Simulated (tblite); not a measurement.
# C4H14GeOSi2: the cost of one run

Programs: tblite 0.8.0 and PySCF 2.14.0, with density-fitted response routines of our own. Each step states its level of theory. These are calculated values for one molecule in the gas phase, unless marked as measured. Atoms count from 0, in the outputs and in this text.

**1. The starting structure**

22 atoms, charge 0, multiplicity 1; geometry from: force field or distance geometry start.

Bonds of the start (Å): C0–C1 1.32, C1–O2 1.38, O2–Si3 1.74, Si3–C4 1.85, C4–Si5 1.86, Si5–C6 1.86, Si5–Ge7 2.32, C0–H8 1.08, C0–H9 1.07, C1–H10 1.09, Si3–H11 1.46, Si3–H12 1.46, C4–H13 1.11, C4–H14 1.11, Si5–H15 1.47, C6–H16 1.11, C6–H17 1.12, C6–H18 1.11, Ge7–H19 1.55, Ge7–H20 1.56, Ge7–H21 1.56.

**2. Relaxing the molecule with GFN2-xTB**

Job settings and geometry (Å):

```
{"job": {"kind": "relax", "xc": "GFN2-xTB", "basis": "xTB"}, "charge": 0, "multiplicity": 1}
C      4.182400     1.123600    -0.133200
C      3.500700     0.235700     0.559400
O      2.126300     0.223200     0.688400
Si     1.267200    -1.027200    -0.158200
C     -0.308500    -0.415300    -0.922200
Si    -1.528500     0.157000     0.354400
C     -2.487700    -1.282300     1.027600
Ge    -3.012000     1.554300    -0.745900
H      5.256700     1.024600    -0.147300
H      3.738700     1.930500    -0.675100
H      4.025300    -0.557900     1.094400
H      0.946500    -2.185500     0.679200
H      2.128600    -1.508000    -1.238200
H     -0.780200    -1.279200    -1.438100
H     -0.125100     0.437500    -1.614300
H     -0.890100     0.856600     1.483700
H     -2.867800    -1.081700     2.055300
H     -1.872900    -2.219300     1.035100
H     -3.328400    -1.463600     0.325400
H     -2.215900     2.681300    -1.453300
H     -4.063400     2.155100     0.238600
H     -3.702300     0.660200    -1.818200
```

The run is started by

```console
> OMP_NUM_THREADS=1 python probes_run.py task.json out
```

One launch serves the whole session: the jobs run in the order shown.

Q: Estimate the wall time and peak memory of this first job on 1 thread of Arm Neoverse N1, shared host.

About 4.8 s, with a peak of 0.18 GiB.
